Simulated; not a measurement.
**Filling a parabolic well with ω = 0.208 hartree*: electrons 1 to 10**

Aim: add electrons one at a time to a parabolic well with ω = 0.208 hartree*, try the lowest free levels for each, keep the configuration of least energy, and see where shells close.

Program: a radial solver, version 2. Model: non-relativistic spin-polarised Kohn-Sham, LDA (Slater exchange, Perdew-Wang correlation), spherically averaged shells. All values are calculated.

## Step 1: What is given

| Item | Value |
| --- | --- |
| well | a parabolic well with ω = 0.208 hartree* |
| functional | LDA (Slater exchange, Perdew-Wang correlation) |
| levels | named by radial order: 1s, 1p, 1d, 2s, 1f and so on |
| units | effective atomic units, hartree* and bohr* |
| configuration carried in | none |

The runs follow, count by count.

## Step 2: 1 electrons

Trying: add 1s up. Settings:

```ini
kind = parabolic
xc = PW
omega = 0.208  # hartree
z = 0  # e
electrons = 1
background = 0  # e
configuration = 1s(up 1, down 0)
```

Launch:

```sh
python run_model.py task.json out
```

task.json names the series; the program runs every candidate in turn, and a move starts from the lowest state found so far. In the records, mag is the spin moment and err the last SCF error; their hartree and bohr are effective units.

From the run's result record (rounded, not every field):

```text
{
  "status": "converged",
  "energy_total [hartree]": 0.320637617,
  "energy_kinetic [hartree]": 0.1517886,
  "energy_external [hartree]": 0.1604205,
  "energy_hartree [hartree]": 0.1789156,
  "energy_xc [hartree]": -0.1704871,
  "energy_background [hartree]": 0.0,
  "orbitals [level, occupation, hartree, mean radius in bohr]": [
    ["1s up", 1, 0.445669, 2.51401]
  ],
  "r2_mean [bohr^2]": 7.415888,
  "mag [bohr magneton]": 1,
  "err": 2.6e-10
}
```

The series goes on from 1s(up 1, down 0).

## Step 3: N = 2

Trying: add 1s down. Settings:

```ini
kind = parabolic
xc = PW
omega = 0.208  # hartree
z = 0  # e
electrons = 2
background = 0  # e
configuration = 1s2
```

From the run's result record (rounded, not every field):

```text
{
  "status": "converged",
  "energy_total [hartree]": 0.940408851,
  "energy_kinetic [hartree]": 0.2423849,
  "energy_external [hartree]": 0.4053804,
  "energy_hartree [hartree]": 0.6315222,
  "energy_xc [hartree]": -0.3388786,
  "energy_background [hartree]": 0.0,
  "orbitals [level, occupation, hartree, mean radius in bohr]": [
    ["1s up", 1, 0.735044, 2.84257],
    ["1s down", 1, 0.735044, 2.84257]
  ],
  "r2_mean [bohr^2]": 9.369925,
  "mag [bohr magneton]": 0,
  "err": 4.2e-11,
  "alpha [bohr^3]": 46.22781
}
```

Trying: add 1p up. Changed: configuration = 1s(up 1, down 0) 1p(up 1, down 0).

Result:

```text
{
  "status": "converged",
  "energy_total [hartree]": 1.06923543,
  "energy_kinetic [hartree]": 0.3602714,
  "energy_external [hartree]": 0.4824889,
  "energy_hartree [hartree]": 0.572991,
  "energy_xc [hartree]": -0.346516,
  "energy_background [hartree]": 0.0,
  "orbitals [level, occupation, hartree, mean radius in bohr]": [
    ["1s up", 1, 0.680838, 2.7416],
    ["1p up", 1, 0.85187, 3.51415]
  ],
  "r2_mean [bohr^2]": 11.1522,
  "mag [bohr magneton]": 2,
  "err": 1.1e-11
}
```

| candidate | configuration | above the lowest (hartree*) |
| --- | --- | --- |
| add 1s down | 1s2 | lowest |
| add 1p up | 1s(up 1, down 0) 1p(up 1, down 0) | 0.129 |

The series goes on from 1s2.

## Step 4: 3 electrons

Trying: add 1p up. Settings:

```ini
kind = parabolic
xc = PW
omega = 0.208  # hartree
z = 0  # e
electrons = 3
background = 0  # e
configuration = 1s2 1p(up 1, down 0)
```

From the run's result record (rounded, not every field):

```text
{
  "status": "converged",
  "energy_total [hartree]": 1.93065399,
  "energy_kinetic [hartree]": 0.4167467,
  "energy_external [hartree]": 0.7984223,
  "energy_hartree [hartree]": 1.2266,
  "energy_xc [hartree]": -0.5111153,
  "energy_background [hartree]": 0.0,
  "orbitals [level, occupation, hartree, mean radius in bohr]": [
    ["1s up", 1, 0.947712, 3.04697],
    ["1p up", 1, 1.08693, 3.78068],
    ["1s down", 1, 0.968195, 3.03049]
  ],
  "r2_mean [bohr^2]": 12.30311,
  "mag [bohr magneton]": 1,
  "err": 1.1e-09
}
```

Trying: add 1d up. Changed: configuration = 1s2 1d(up 1, down 0).

Result:

```text
{
  "status": "converged",
  "energy_total [hartree]": 2.09048941,
  "energy_kinetic [hartree]": 0.523451,
  "energy_external [hartree]": 0.8865346,
  "energy_hartree [hartree]": 1.168618,
  "energy_xc [hartree]": -0.4881147,
  "energy_background [hartree]": 0.0,
  "orbitals [level, occupation, hartree, mean radius in bohr]": [
    ["1s up", 1, 0.932031, 3.02312],
    ["1d up", 1, 1.23325, 4.35799],
    ["1s down", 1, 0.946346, 2.96237]
  ],
  "r2_mean [bohr^2]": 13.66085,
  "mag [bohr magneton]": 1,
  "err": 5.2e-10
}
```

| candidate | configuration | above the lowest (hartree*) |
| --- | --- | --- |
| add 1p up | 1s2 1p(up 1, down 0) | lowest |
| add 1d up | 1s2 1d(up 1, down 0) | 0.160 |

Kept: 1s2 1p(up 1, down 0).

## Step 5: 4 electrons

Trying: add 1p up. Settings:

```ini
kind = parabolic
xc = PW
omega = 0.208  # hartree
z = 0  # e
electrons = 4
background = 0  # e
configuration = 1s2 1p(up 2, down 0)
```

From the run's result record (rounded, not every field):

```text
{
  "status": "converged",
  "energy_total [hartree]": 3.11393972,
  "energy_kinetic [hartree]": 0.5675925,
  "energy_external [hartree]": 1.247548,
  "energy_hartree [hartree]": 2.000417,
  "energy_xc [hartree]": -0.7016182,
  "energy_background [hartree]": 0.0,
  "orbitals [level, occupation, hartree, mean radius in bohr]": [
    ["1s up", 1, 1.15451, 3.22523],
    ["1p up", 2, 1.27893, 3.94655],
    ["1s down", 1, 1.18848, 3.20618]
  ],
  "r2_mean [bohr^2]": 14.41786,
  "mag [bohr magneton]": 2,
  "err": 1.2e-09
}
```

Trying: add 1p down. Changed: configuration = 1s2 1p(up 1, down 1).

Result:

```text
{
  "status": "converged",
  "energy_total [hartree]": 3.13123832,
  "energy_kinetic [hartree]": 0.5639843,
  "energy_external [hartree]": 1.254201,
  "energy_hartree [hartree]": 1.995564,
  "energy_xc [hartree]": -0.6825116,
  "energy_background [hartree]": 0.0,
  "orbitals [level, occupation, hartree, mean radius in bohr]": [
    ["1s up", 1, 1.16797, 3.21733],
    ["1p up", 1, 1.29291, 3.96245],
    ["1s down", 1, 1.16797, 3.21733],
    ["1p down", 1, 1.29291, 3.96245]
  ],
  "r2_mean [bohr^2]": 14.49474,
  "mag [bohr magneton]": 0,
  "err": 6.1e-12
}
```

Trying: add 1d up. Changed: configuration = 1s2 1p(up 1, down 0) 1d(up 1, down 0).

Result:

```text
{
  "status": "converged",
  "energy_total [hartree]": 3.26115925,
  "energy_kinetic [hartree]": 0.672073,
  "energy_external [hartree]": 1.330873,
  "energy_hartree [hartree]": 1.93892,
  "energy_xc [hartree]": -0.6807073,
  "energy_background [hartree]": 0.0,
  "orbitals [level, occupation, hartree, mean radius in bohr]": [
    ["1s up", 1, 1.14064, 3.19594],
    ["1p up", 1, 1.26727, 3.93412],
    ["1d up", 1, 1.41495, 4.50071],
    ["1s down", 1, 1.17011, 3.13652]
  ],
  "r2_mean [bohr^2]": 15.38084,
  "mag [bohr magneton]": 2,
  "err": 2.1e-11
}
```

Trying: move 1p up to 1p down: the same state as a run above.

| candidate | configuration | above the lowest (hartree*) |
| --- | --- | --- |
| add 1p up | 1s2 1p(up 2, down 0) | lowest |
| add 1p down | 1s2 1p(up 1, down 1) | 0.0173 |
| add 1d up | 1s2 1p(up 1, down 0) 1d(up 1, down 0) | 0.147 |
| move 1p up to 1p down | 1s2 1p(up 1, down 1) | 0.0173 |

The series goes on from 1s2 1p(up 2, down 0).

From the same record, its empty bound levels (hartree) and its density (bohr, e/bohr³):

```text
empty: [["1d up", 1.4257], ["2s up", 1.4714], ["1f up", 1.5872], ["1p down", 1.3141], ["1d down", 1.4581], ["2s down", 1.4934], ["1f down", 1.6153]]
r: [0.1519, 0.5335, 0.9152, 1.297, 1.679, 2.06, 2.442, 2.823, 3.205, 3.587, 3.968, 4.35, 4.732, 5.113, 5.495, 5.877, 6.258, 6.64, 7.022, 7.403]
n: [0.01252, 0.01261, 0.01276, 0.01288, 0.01284, 0.01252, 0.01184, 0.01074, 0.009294, 0.007609, 0.005869, 0.00424, 0.002862, 0.001804, 0.001058, 0.0005778, 0.0002946, 0.0001397, 6.18e-05, 2.56e-05]
```

## Step 6: Electron number 5

Trying: add 1p up. Settings:

```ini
kind = parabolic
xc = PW
omega = 0.208  # hartree
z = 0  # e
electrons = 5
background = 0  # e
configuration = 1s2 1p(up 3, down 0)
```

From the run's result record (rounded, not every field):

```text
{
  "status": "converged",
  "energy_total [hartree]": 4.48671318,
  "energy_kinetic [hartree]": 0.6994902,
  "energy_external [hartree]": 1.753314,
  "energy_hartree [hartree]": 2.93566,
  "energy_xc [hartree]": -0.9017509,
  "energy_background [hartree]": 0.0,
  "orbitals [level, occupation, hartree, mean radius in bohr]": [
    ["1s up", 1, 1.35293, 3.39014],
    ["1p up", 3, 1.46561, 4.1035],
    ["1s down", 1, 1.39661, 3.37363]
  ],
  "r2_mean [bohr^2]": 16.21037,
  "mag [bohr magneton]": 3,
  "err": 1.1e-10
}
```

Trying: add 1p down. Changed: configuration = 1s2 1p(up 2, down 1).

Result:

```text
{
  "status": "converged",
  "energy_total [hartree]": 4.51589431,
  "energy_kinetic [hartree]": 0.6940371,
  "energy_external [hartree]": 1.764679,
  "energy_hartree [hartree]": 2.926856,
  "energy_xc [hartree]": -0.8696773,
  "energy_background [hartree]": 0.0,
  "orbitals [level, occupation, hartree, mean radius in bohr]": [
    ["1s up", 1, 1.36267, 3.38376],
    ["1p up", 2, 1.47574, 4.11599],
    ["1s down", 1, 1.37676, 3.38027],
    ["1p down", 1, 1.49, 4.1351]
  ],
  "r2_mean [bohr^2]": 16.31545,
  "mag [bohr magneton]": 1,
  "err": 1.2e-10
}
```

Trying: add 1d up. Changed: configuration = 1s2 1p(up 2, down 0) 1d(up 1, down 0).

Result:

```text
{
  "status": "converged",
  "energy_total [hartree]": 4.62311202,
  "energy_kinetic [hartree]": 0.8011347,
  "energy_external [hartree]": 1.832195,
  "energy_hartree [hartree]": 2.872617,
  "energy_xc [hartree]": -0.8828352,
  "energy_background [hartree]": 0.0,
  "orbitals [level, occupation, hartree, mean radius in bohr]": [
    ["1s up", 1, 1.3408, 3.35841],
    ["1p up", 2, 1.45558, 4.08668],
    ["1d up", 1, 1.59253, 4.6438],
    ["1s down", 1, 1.38108, 3.30403]
  ],
  "r2_mean [bohr^2]": 16.93968,
  "mag [bohr magneton]": 3,
  "err": 9e-11
}
```

Trying: move 1p up to 1p down: the same state as a run above.

| candidate | configuration | above the lowest (hartree*) |
| --- | --- | --- |
| add 1p up | 1s2 1p(up 3, down 0) | lowest |
| add 1p down | 1s2 1p(up 2, down 1) | 0.0292 |
| add 1d up | 1s2 1p(up 2, down 0) 1d(up 1, down 0) | 0.136 |
| move 1p up to 1p down | 1s2 1p(up 2, down 1) | 0.0292 |

The series goes on from 1s2 1p(up 3, down 0).

## Step 7: Electron number 6

Trying: add 1p down. Settings:

```ini
kind = parabolic
xc = PW
omega = 0.208  # hartree
z = 0  # e
electrons = 6
background = 0  # e
configuration = 1s2 1p(up 3, down 1)
```

From the run's result record (rounded, not every field):

```text
{
  "status": "converged",
  "energy_total [hartree]": 6.08112868,
  "energy_kinetic [hartree]": 0.8098921,
  "energy_external [hartree]": 2.330122,
  "energy_hartree [hartree]": 4.00712,
  "energy_xc [hartree]": -1.066006,
  "energy_background [hartree]": 0.0,
  "orbitals [level, occupation, hartree, mean radius in bohr]": [
    ["1s up", 1, 1.55046, 3.53887],
    ["1p up", 3, 1.65387, 4.26272],
    ["1s down", 1, 1.57522, 3.53614],
    ["1p down", 1, 1.67872, 4.29995]
  ],
  "r2_mean [bohr^2]": 17.95274,
  "mag [bohr magneton]": 2,
  "err": 4.5e-10
}
```

Trying: add 1d up. Changed: configuration = 1s2 1p(up 3, down 0) 1d(up 1, down 0).

Result:

```text
{
  "status": "converged",
  "energy_total [hartree]": 6.17017325,
  "energy_kinetic [hartree]": 0.9148143,
  "energy_external [hartree]": 2.389933,
  "energy_hartree [hartree]": 3.955964,
  "energy_xc [hartree]": -1.090538,
  "energy_background [hartree]": 0.0,
  "orbitals [level, occupation, hartree, mean radius in bohr]": [
    ["1s up", 1, 1.5325, 3.51249],
    ["1p up", 3, 1.63748, 4.23431],
    ["1d up", 1, 1.7651, 4.78401],
    ["1s down", 1, 1.58086, 3.46456]
  ],
  "r2_mean [bohr^2]": 18.41356,
  "mag [bohr magneton]": 4,
  "err": 2.1e-10
}
```

Trying: add 1d down. Changed: configuration = 1s2 1p(up 3, down 0) 1d(up 0, down 1).

Result:

```text
{
  "status": "converged",
  "energy_total [hartree]": 6.20481967,
  "energy_kinetic [hartree]": 0.907806,
  "energy_external [hartree]": 2.403365,
  "energy_hartree [hartree]": 3.946678,
  "energy_xc [hartree]": -1.05303,
  "energy_background [hartree]": 0.0,
  "orbitals [level, occupation, hartree, mean radius in bohr]": [
    ["1s up", 1, 1.53737, 3.47533],
    ["1p up", 3, 1.64457, 4.21911],
    ["1s down", 1, 1.56707, 3.52502],
    ["1d down", 1, 1.79483, 4.86453]
  ],
  "r2_mean [bohr^2]": 18.51705,
  "mag [bohr magneton]": 2,
  "err": 2.3e-10
}
```

Trying: move 1p up to 1p down. Changed: configuration = 1s2 1p(up 2, down 2).

Result:

```text
{
  "status": "converged",
  "energy_total [hartree]": 6.0934425,
  "energy_kinetic [hartree]": 0.8077914,
  "energy_external [hartree]": 2.334945,
  "energy_hartree [hartree]": 4.003202,
  "energy_xc [hartree]": -1.052496,
  "energy_background [hartree]": 0.0,
  "orbitals [level, occupation, hartree, mean radius in bohr]": [
    ["1s up", 1, 1.56104, 3.53648],
    ["1p up", 2, 1.66457, 4.27831],
    ["1s down", 1, 1.56104, 3.53648],
    ["1p down", 2, 1.66457, 4.27831]
  ],
  "r2_mean [bohr^2]": 17.9899,
  "mag [bohr magneton]": 0,
  "err": 6e-11
}
```

| candidate | configuration | above the lowest (hartree*) |
| --- | --- | --- |
| add 1p down | 1s2 1p(up 3, down 1) | lowest |
| add 1d up | 1s2 1p(up 3, down 0) 1d(up 1, down 0) | 0.0890 |
| add 1d down | 1s2 1p(up 3, down 0) 1d(up 0, down 1) | 0.124 |
| move 1p up to 1p down | 1s2 1p(up 2, down 2) | 0.0123 |

The series goes on from 1s2 1p(up 3, down 1).

(Part 1 of 2 ends here.)
